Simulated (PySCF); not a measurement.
# C₄H₂F₃−: diradical character, part 3 of 4

PySCF 2.14.0. Atoms count from 0.

### Step 14. Diradical character (C₄H₂F₃− (triplet)): HF/def2-SVP, geometry of multiplicity 3

Job settings and geometry (Å):

```
{"job": {"kind": "bs", "xc": "HF", "basis": "def2-SVP", "rks": true, "grid": 1}, "charge": -1, "high_spin_multiplicity": 3}
C      1.161255     0.969620     0.023947
C      1.378446    -0.398587     0.486605
C      0.188477    -0.057482    -0.251164
C     -1.233100    -0.195478    -0.003462
F     -1.685348    -1.469716    -0.163437
F     -1.997084     0.565085    -0.833681
F     -1.663986     0.152220     1.251261
H      1.708976     1.582214    -0.716608
H      2.142263    -1.147976     0.206538
```

Level: HF/def2-SVP high-spin, broken-symmetry and restricted single points, gas phase.

The log of the run:

```text
high-spin state, multiplicity 3
final grid: 90392 points
cycle   1  E = -450.2411869191  dE =  1.432e+00  |g| = 6.518e-01  |ddm| = 2.480e+00
cycle   2  E = -450.3806944570  dE = -1.395e-01  |g| = 3.800e-01  |ddm| = 7.761e-01
cycle   3  E = -450.4321288114  dE = -5.143e-02  |g| = 6.042e-02  |ddm| = 3.354e-01
cycle   4  E = -450.4355125731  dE = -3.384e-03  |g| = 1.909e-02  |ddm| = 1.274e-01
cycle   5  E = -450.4358621738  dE = -3.496e-04  |g| = 6.702e-03  |ddm| = 4.187e-02
cycle   6  E = -450.4359360392  dE = -7.387e-05  |g| = 3.101e-03  |ddm| = 2.353e-02
cycle   7  E = -450.4359516318  dE = -1.559e-05  |g| = 1.326e-03  |ddm| = 1.068e-02
cycle   8  E = -450.4359557490  dE = -4.117e-06  |g| = 6.077e-04  |ddm| = 5.501e-03
cycle   9  E = -450.4359565931  dE = -8.441e-07  |g| = 3.126e-04  |ddm| = 2.088e-03
cycle  10  E = -450.4359568391  dE = -2.460e-07  |g| = 1.791e-04  |ddm| = 1.080e-03
cycle  11  E = -450.4359569483  dE = -1.092e-07  |g| = 9.261e-05  |ddm| = 8.841e-04
cycle  12  E = -450.4359569783  dE = -3.003e-08  |g| = 4.561e-05  |ddm| = 4.782e-04
cycle  13  E = -450.4359569860  dE = -7.713e-09  |g| = 2.596e-05  |ddm| = 2.226e-04
converged SCF energy = -450.4359569860

broken-symmetry state, M_S = 0, start: spins of the second site flipped
final grid: 41568 points
cycle   1  E = -450.4071706459  dE = -2.379e-02  |g| = 7.084e-02  |ddm| = 3.323e-01
cycle   2  E = -450.4143167601  dE = -7.146e-03  |g| = 3.628e-02  |ddm| = 1.990e-01
cycle   3  E = -450.4172798167  dE = -2.963e-03  |g| = 2.886e-02  |ddm| = 9.458e-02
cycle   4  E = -450.4190758531  dE = -1.796e-03  |g| = 9.918e-03  |ddm| = 1.146e-01
cycle   5  E = -450.4194108843  dE = -3.350e-04  |g| = 5.587e-03  |ddm| = 5.085e-02
cycle   6  E = -450.4194829002  dE = -7.202e-05  |g| = 2.684e-03  |ddm| = 2.379e-02
cycle   7  E = -450.4195071697  dE = -2.427e-05  |g| = 1.125e-03  |ddm| = 1.981e-02
cycle   8  E = -450.4195110376  dE = -3.868e-06  |g| = 5.909e-04  |ddm| = 6.866e-03
cycle   9  E = -450.4195124342  dE = -1.397e-06  |g| = 3.526e-04  |ddm| = 3.985e-03
cycle  10  E = -450.4195130593  dE = -6.251e-07  |g| = 2.337e-04  |ddm| = 2.411e-03
cycle  11  E = -450.4195134097  dE = -3.504e-07  |g| = 1.683e-04  |ddm| = 1.815e-03
cycle  12  E = -450.4195136615  dE = -2.518e-07  |g| = 1.005e-04  |ddm| = 1.987e-03
cycle  13  E = -450.4195137574  dE = -9.592e-08  |g| = 5.032e-05  |ddm| = 1.484e-03
cycle  14  E = -450.4195137775  dE = -2.007e-08  |g| = 2.019e-05  |ddm| = 7.687e-04
cycle  15  E = -450.4195137791  dE = -1.555e-09  |g| = 1.040e-05  |ddm| = 1.629e-04
converged SCF energy = -450.4195137791

<S^2> high spin = 2.0255, broken symmetry = 0.9808
E(HS) - E(BS) = -3608.87 cm-1
J_noodleman = 3608.87 cm-1
J_unprojected = 1804.43 cm-1
J_yamaguchi = 3454.63 cm-1

restricted closed-shell singlet
final grid: 41568 points
cycle   1  E = -450.3471778441  dE = -3.686e-02  |g| = 1.963e-01  |ddm| = 1.013e+00
cycle   2  E = -450.3542465151  dE = -7.069e-03  |g| = 9.912e-02  |ddm| = 4.141e-01
cycle   3  E = -450.3567144351  dE = -2.468e-03  |g| = 1.463e-02  |ddm| = 1.307e-01
cycle   4  E = -450.3568576651  dE = -1.432e-04  |g| = 7.218e-03  |ddm| = 3.391e-02
cycle   5  E = -450.3569026978  dE = -4.503e-05  |g| = 2.330e-03  |ddm| = 2.222e-02
cycle   6  E = -450.3569116584  dE = -8.961e-06  |g| = 7.993e-04  |ddm| = 1.073e-02
cycle   7  E = -450.3569126070  dE = -9.486e-07  |g| = 2.639e-04  |ddm| = 3.288e-03
cycle   8  E = -450.3569126813  dE = -7.422e-08  |g| = 1.253e-04  |ddm| = 1.071e-03
cycle   9  E = -450.3569126905  dE = -9.235e-09  |g| = 4.185e-05  |ddm| = 4.268e-04
converged SCF energy = -450.3569126905
```

Run time: 2.5 s. Hardware: 1 thread of Arm Neoverse V2, shared host; peak memory 0.38 GiB.

Key values:

```csv
quantity,value
J (Yamaguchi),3455 cm⁻¹
"low less high spin, projected",20.0 kcal/mol
closed shell less high spin (no spin gap: the broken-symmetry state lies far lower),49.6 kcal/mol
```

### Step 15. Diradical character (C₄H₂F₃− (triplet)): M06-2X/def2-SVP, geometry of multiplicity 3

Settings changed since step 14:

```diff
@@ -1,2 +1,2 @@
-{"job": {"kind": "bs", "xc": "HF", "basis": "def2-SVP", "rks": true, "grid": 1}, "charge": -1, "high_spin_multiplicity": 3}
+{"job": {"kind": "bs", "xc": "M06-2X", "basis": "def2-SVP", "rks": true, "grid": 2}, "charge": -1, "high_spin_multiplicity": 3}
 C      1.161255     0.969620     0.023947
```

Method: M06-2X/def2-SVP high-spin, broken-symmetry and restricted single points, gas phase.

The log of the run:

```text
high-spin state, multiplicity 3
final grid: 90392 points
cycle   1  E = -452.4915340253  dE = -1.987e-02  |g| = 7.832e-02  |ddm| = 4.797e-01
cycle   2  E = -452.4923038175  dE = -7.698e-04  |g| = 7.252e-02  |ddm| = 1.612e-01
cycle   3  E = -452.4942810639  dE = -1.977e-03  |g| = 1.018e-02  |ddm| = 7.137e-02
cycle   4  E = -452.4943271925  dE = -4.613e-05  |g| = 3.963e-03  |ddm| = 1.498e-02
cycle   5  E = -452.4943375242  dE = -1.033e-05  |g| = 1.322e-03  |ddm| = 8.410e-03
cycle   6  E = -452.4943386308  dE = -1.107e-06  |g| = 4.472e-04  |ddm| = 2.492e-03
cycle   7  E = -452.4943388290  dE = -1.982e-07  |g| = 9.362e-05  |ddm| = 1.287e-03
cycle   8  E = -452.4943388393  dE = -1.029e-08  |g| = 3.576e-05  |ddm| = 3.348e-04
cycle   9  E = -452.4943388405  dE = -1.288e-09  |g| = 1.999e-05  |ddm| = 7.930e-05
converged SCF energy = -452.4943388405

broken-symmetry state, M_S = 0, start: spins of the second site flipped
final grid: 90392 points
cycle   1  E = -452.4804047881  dE = -6.075e-03  |g| = 5.364e-02  |ddm| = 2.220e-01
cycle   2  E = -452.4807790083  dE = -3.742e-04  |g| = 5.754e-02  |ddm| = 1.778e-01
cycle   3  E = -452.4828653119  dE = -2.086e-03  |g| = 1.890e-02  |ddm| = 8.807e-02
cycle   4  E = -452.4833175229  dE = -4.522e-04  |g| = 7.086e-03  |ddm| = 7.196e-02
cycle   5  E = -452.4833697458  dE = -5.222e-05  |g| = 1.813e-03  |ddm| = 2.330e-02
cycle   6  E = -452.4833770297  dE = -7.284e-06  |g| = 5.569e-04  |ddm| = 1.098e-02
cycle   7  E = -452.4833774809  dE = -4.512e-07  |g| = 2.570e-04  |ddm| = 2.144e-03
cycle   8  E = -452.4833775861  dE = -1.052e-07  |g| = 1.243e-04  |ddm| = 8.881e-04
cycle   9  E = -452.4833776384  dE = -5.232e-08  |g| = 7.386e-05  |ddm| = 6.375e-04
cycle  10  E = -452.4833776737  dE = -3.526e-08  |g| = 6.351e-05  |ddm| = 4.506e-04
cycle  11  E = -452.4833777145  dE = -4.078e-08  |g| = 5.988e-05  |ddm| = 5.475e-04
cycle  12  E = -452.4833777847  dE = -7.023e-08  |g| = 5.389e-05  |ddm| = 1.033e-03
cycle  13  E = -452.4833778856  dE = -1.010e-07  |g| = 4.483e-05  |ddm| = 1.720e-03
cycle  14  E = -452.4833780263  dE = -1.406e-07  |g| = 2.716e-05  |ddm| = 3.509e-03
cycle  15  E = -452.4833780733  dE = -4.702e-08  |g| = 1.671e-05  |ddm| = 2.523e-03
cycle  16  E = -452.4833780795  dE = -6.248e-09  |g| = 5.864e-06  |ddm| = 1.038e-03
converged SCF energy = -452.4833780795

<S^2> high spin = 2.0061, broken symmetry = 0.9463
E(HS) - E(BS) = -2405.61 cm-1
J_noodleman = 2405.61 cm-1
J_unprojected = 1202.80 cm-1
J_yamaguchi = 2269.97 cm-1

restricted closed-shell singlet
final grid: 90392 points
cycle   1  E = -452.4248105856  dE = -4.726e-03  |g| = 3.681e-01  |ddm| = 1.369e+00
cycle   2  E = -452.4211398205  dE =  3.671e-03  |g| = 3.971e-01  |ddm| = 1.111e+00
cycle   3  E = -452.4582933043  dE = -3.715e-02  |g| = 2.736e-02  |ddm| = 5.102e-01
cycle   4  E = -452.4584249967  dE = -1.317e-04  |g| = 5.519e-03  |ddm| = 3.707e-02
cycle   5  E = -452.4584327893  dE = -7.793e-06  |g| = 1.321e-03  |ddm| = 1.142e-02
cycle   6  E = -452.4584335405  dE = -7.512e-07  |g| = 6.323e-04  |ddm| = 5.916e-03
cycle   7  E = -452.4584336731  dE = -1.326e-07  |g| = 5.058e-04  |ddm| = 2.227e-03
cycle   8  E = -452.4584337706  dE = -9.756e-08  |g| = 1.138e-04  |ddm| = 1.523e-03
cycle   9  E = -452.4584337774  dE = -6.743e-09  |g| = 4.652e-05  |ddm| = 4.464e-04
converged SCF energy = -452.4584337774
```

Wall time 27 s (1 thread of Arm Neoverse V2, shared host); peak memory 0.54 GiB.

From this job:

```csv
quantity,value
J (Yamaguchi),2270 cm⁻¹
"low less high spin, projected",13.0 kcal/mol
closed shell less high spin (no spin gap: the broken-symmetry state lies far lower),22.5 kcal/mol
```

### Step 16. Diradical character (C₄H₂F₃− (triplet)): wB97X/def2-SVP, geometry of multiplicity 3

Settings changed since step 15:

```diff
@@ -1,2 +1,2 @@
-{"job": {"kind": "bs", "xc": "M06-2X", "basis": "def2-SVP", "rks": true, "grid": 2}, "charge": -1, "high_spin_multiplicity": 3}
+{"job": {"kind": "bs", "xc": "wB97X", "basis": "def2-SVP", "rks": true, "grid": 1}, "charge": -1, "high_spin_multiplicity": 3}
 C      1.161255     0.969620     0.023947
```

Method: wB97X/def2-SVP high-spin, broken-symmetry and restricted single points, gas phase.

The log of the run:

```text
high-spin state, multiplicity 3
final grid: 41568 points
cycle   1  E = -452.5540475459  dE = -2.266e-02  |g| = 7.639e-02  |ddm| = 4.808e-01
cycle   2  E = -452.5554071946  dE = -1.360e-03  |g| = 5.984e-02  |ddm| = 1.398e-01
cycle   3  E = -452.5567141061  dE = -1.307e-03  |g| = 1.142e-02  |ddm| = 5.635e-02
cycle   4  E = -452.5567790734  dE = -6.497e-05  |g| = 3.654e-03  |ddm| = 1.728e-02
cycle   5  E = -452.5567916204  dE = -1.255e-05  |g| = 7.876e-04  |ddm| = 1.049e-02
cycle   6  E = -452.5567926537  dE = -1.033e-06  |g| = 5.196e-04  |ddm| = 3.587e-03
cycle   7  E = -452.5567928910  dE = -2.373e-07  |g| = 1.249e-04  |ddm| = 1.397e-03
cycle   8  E = -452.5567929193  dE = -2.828e-08  |g| = 5.942e-05  |ddm| = 5.731e-04
cycle   9  E = -452.5567929235  dE = -4.292e-09  |g| = 2.897e-05  |ddm| = 1.704e-04
converged SCF energy = -452.5567929235

broken-symmetry state, M_S = 0, start: spins of the second site flipped
final grid: 41568 points
cycle   1  E = -452.5398108218  dE = -8.027e-03  |g| = 4.784e-02  |ddm| = 1.938e-01
cycle   2  E = -452.5418785268  dE = -2.068e-03  |g| = 3.224e-02  |ddm| = 1.421e-01
cycle   3  E = -452.5428804675  dE = -1.002e-03  |g| = 1.952e-02  |ddm| = 5.319e-02
cycle   4  E = -452.5436106475  dE = -7.302e-04  |g| = 6.020e-03  |ddm| = 8.693e-02
cycle   5  E = -452.5436819012  dE = -7.125e-05  |g| = 2.958e-03  |ddm| = 2.145e-02
cycle   6  E = -452.5437161028  dE = -3.420e-05  |g| = 1.232e-03  |ddm| = 2.075e-02
cycle   7  E = -452.5437208844  dE = -4.782e-06  |g| = 5.653e-04  |ddm| = 6.773e-03
cycle   8  E = -452.5437223075  dE = -1.423e-06  |g| = 2.707e-04  |ddm| = 3.860e-03
cycle   9  E = -452.5437226994  dE = -3.920e-07  |g| = 1.946e-04  |ddm| = 1.687e-03
cycle  10  E = -452.5437228931  dE = -1.937e-07  |g| = 1.616e-04  |ddm| = 9.436e-04
cycle  11  E = -452.5437231445  dE = -2.514e-07  |g| = 1.432e-04  |ddm| = 1.348e-03
cycle  12  E = -452.5437234049  dE = -2.604e-07  |g| = 1.242e-04  |ddm| = 1.541e-03
cycle  13  E = -452.5437237529  dE = -3.480e-07  |g| = 9.862e-05  |ddm| = 2.511e-03
cycle  14  E = -452.5437241488  dE = -3.959e-07  |g| = 5.673e-05  |ddm| = 4.800e-03
cycle  15  E = -452.5437242145  dE = -6.574e-08  |g| = 2.757e-05  |ddm| = 1.915e-03
cycle  16  E = -452.5437242248  dE = -1.031e-08  |g| = 1.880e-05  |ddm| = 7.488e-04
cycle  17  E = -452.5437242268  dE = -2.023e-09  |g| = 7.790e-06  |ddm| = 3.180e-04
converged SCF energy = -452.5437242268

<S^2> high spin = 2.0085, broken symmetry = 0.9526
E(HS) - E(BS) = -2868.25 cm-1
J_noodleman = 2868.25 cm-1
J_unprojected = 1434.12 cm-1
J_yamaguchi = 2716.41 cm-1

restricted closed-shell singlet
final grid: 41568 points
cycle   1  E = -452.4903966059  dE = -1.953e-02  |g| = 3.027e-01  |ddm| = 1.120e+00
cycle   2  E = -452.4971634102  dE = -6.767e-03  |g| = 2.537e-01  |ddm| = 6.847e-01
cycle   3  E = -452.5118269004  dE = -1.466e-02  |g| = 2.395e-02  |ddm| = 2.982e-01
cycle   4  E = -452.5119360294  dE = -1.091e-04  |g| = 5.354e-03  |ddm| = 2.405e-02
cycle   5  E = -452.5119574405  dE = -2.141e-05  |g| = 1.972e-03  |ddm| = 1.348e-02
cycle   6  E = -452.5119619402  dE = -4.500e-06  |g| = 8.933e-04  |ddm| = 6.456e-03
cycle   7  E = -452.5119629552  dE = -1.015e-06  |g| = 3.955e-04  |ddm| = 3.538e-03
cycle   8  E = -452.5119630755  dE = -1.203e-07  |g| = 1.790e-04  |ddm| = 1.153e-03
cycle   9  E = -452.5119630918  dE = -1.630e-08  |g| = 7.222e-05  |ddm| = 4.572e-04
cycle  10  E = -452.5119630972  dE = -5.373e-09  |g| = 4.187e-05  |ddm| = 3.547e-04
converged SCF energy = -452.5119630972
```

It took 11 s on 1 thread of Arm Neoverse V2, shared host; peak memory 0.46 GiB.

From this job:

```csv
quantity,value
J (Yamaguchi),2716 cm⁻¹
"low less high spin, projected",15.6 kcal/mol
closed shell less high spin (no spin gap: the broken-symmetry state lies far lower),28.1 kcal/mol
```

### Step 17. Diradical character (C₄H₂F₃− (triplet)): HF/def2-SVP, X2C, geometry of multiplicity 3

Settings changed since step 16:

```diff
@@ -1,2 +1,2 @@
-{"job": {"kind": "bs", "xc": "wB97X", "basis": "def2-SVP", "rks": true, "grid": 1}, "charge": -1, "high_spin_multiplicity": 3}
+{"job": {"kind": "bs", "xc": "HF", "basis": "def2-SVP", "rks": true, "grid": 1, "x2c": true}, "charge": -1, "high_spin_multiplicity": 3}
 C      1.161255     0.969620     0.023947
```

Level: HF/def2-SVP high-spin, broken-symmetry and restricted single points, scalar X2C, gas phase.

The log of the run:

```text
high-spin state, multiplicity 3
final grid: 41568 points
cycle   1  E = -450.5388772635  dE =  1.440e+00  |g| = 6.544e-01  |ddm| = 2.476e+00
cycle   2  E = -450.6787105790  dE = -1.398e-01  |g| = 3.835e-01  |ddm| = 7.789e-01
cycle   3  E = -450.7309674595  dE = -5.226e-02  |g| = 6.021e-02  |ddm| = 3.372e-01
cycle   4  E = -450.7343542495  dE = -3.387e-03  |g| = 1.906e-02  |ddm| = 1.276e-01
cycle   5  E = -450.7347028418  dE = -3.486e-04  |g| = 6.713e-03  |ddm| = 4.177e-02
cycle   6  E = -450.7347765276  dE = -7.369e-05  |g| = 3.096e-03  |ddm| = 2.342e-02
cycle   7  E = -450.7347921051  dE = -1.558e-05  |g| = 1.322e-03  |ddm| = 1.069e-02
cycle   8  E = -450.7347961826  dE = -4.077e-06  |g| = 6.048e-04  |ddm| = 5.484e-03
cycle   9  E = -450.7347970120  dE = -8.295e-07  |g| = 3.109e-04  |ddm| = 2.071e-03
cycle  10  E = -450.7347972532  dE = -2.412e-07  |g| = 1.777e-04  |ddm| = 1.069e-03
cycle  11  E = -450.7347973602  dE = -1.070e-07  |g| = 9.183e-05  |ddm| = 8.751e-04
cycle  12  E = -450.7347973896  dE = -2.943e-08  |g| = 4.538e-05  |ddm| = 4.730e-04
cycle  13  E = -450.7347973972  dE = -7.616e-09  |g| = 2.594e-05  |ddm| = 2.207e-04
converged SCF energy = -450.7347973972

broken-symmetry state, M_S = 0, start: spins of the second site flipped
final grid: 41568 points
cycle   1  E = -450.7059980957  dE = -2.379e-02  |g| = 7.080e-02  |ddm| = 3.320e-01
cycle   2  E = -450.7131375366  dE = -7.139e-03  |g| = 3.627e-02  |ddm| = 1.987e-01
cycle   3  E = -450.7160971351  dE = -2.960e-03  |g| = 2.885e-02  |ddm| = 9.451e-02
cycle   4  E = -450.7178882043  dE = -1.791e-03  |g| = 9.909e-03  |ddm| = 1.144e-01
cycle   5  E = -450.7182218602  dE = -3.337e-04  |g| = 5.577e-03  |ddm| = 5.074e-02
cycle   6  E = -450.7182932672  dE = -7.141e-05  |g| = 2.663e-03  |ddm| = 2.375e-02
cycle   7  E = -450.7183167500  dE = -2.348e-05  |g| = 1.093e-03  |ddm| = 1.964e-02
cycle   8  E = -450.7183202075  dE = -3.457e-06  |g| = 5.504e-04  |ddm| = 6.628e-03
cycle   9  E = -450.7183213293  dE = -1.122e-06  |g| = 3.108e-04  |ddm| = 3.680e-03
cycle  10  E = -450.7183217706  dE = -4.413e-07  |g| = 1.976e-04  |ddm| = 2.028e-03
cycle  11  E = -450.7183219964  dE = -2.258e-07  |g| = 1.445e-04  |ddm| = 1.370e-03
cycle  12  E = -450.7183221670  dE = -1.706e-07  |g| = 9.286e-05  |ddm| = 1.494e-03
cycle  13  E = -450.7183222501  dE = -8.317e-08  |g| = 4.960e-05  |ddm| = 1.309e-03
cycle  14  E = -450.7183222723  dE = -2.218e-08  |g| = 2.009e-05  |ddm| = 8.167e-04
cycle  15  E = -450.7183222741  dE = -1.771e-09  |g| = 1.042e-05  |ddm| = 1.826e-04
converged SCF energy = -450.7183222741

<S^2> high spin = 2.0255, broken symmetry = 0.9812
E(HS) - E(BS) = -3615.87 cm-1
J_noodleman = 3615.87 cm-1
J_unprojected = 1807.94 cm-1
J_yamaguchi = 3462.46 cm-1

restricted closed-shell singlet
final grid: 41568 points
cycle   1  E = -450.6459009642  dE = -3.687e-02  |g| = 1.965e-01  |ddm| = 1.013e+00
cycle   2  E = -450.6529824101  dE = -7.081e-03  |g| = 9.937e-02  |ddm| = 4.146e-01
cycle   3  E = -450.6554625880  dE = -2.480e-03  |g| = 1.467e-02  |ddm| = 1.310e-01
cycle   4  E = -450.6556062573  dE = -1.437e-04  |g| = 7.240e-03  |ddm| = 3.396e-02
cycle   5  E = -450.6556516522  dE = -4.539e-05  |g| = 2.336e-03  |ddm| = 2.233e-02
cycle   6  E = -450.6556606709  dE = -9.019e-06  |g| = 8.014e-04  |ddm| = 1.077e-02
cycle   7  E = -450.6556616252  dE = -9.543e-07  |g| = 2.640e-04  |ddm| = 3.300e-03
cycle   8  E = -450.6556616997  dE = -7.458e-08  |g| = 1.250e-04  |ddm| = 1.076e-03
cycle   9  E = -450.6556617089  dE = -9.208e-09  |g| = 4.201e-05  |ddm| = 4.272e-04
converged SCF energy = -450.6556617089
```

Run time: 3.9 s. Hardware: 1 thread of Arm Neoverse V2, shared host; peak memory 0.45 GiB.

From this job:

```csv
quantity,value
J (Yamaguchi),3462 cm⁻¹
"low less high spin, projected",20.1 kcal/mol
closed shell less high spin (no spin gap: the broken-symmetry state lies far lower),49.7 kcal/mol
```

(Part 3 of 4 ends here.)
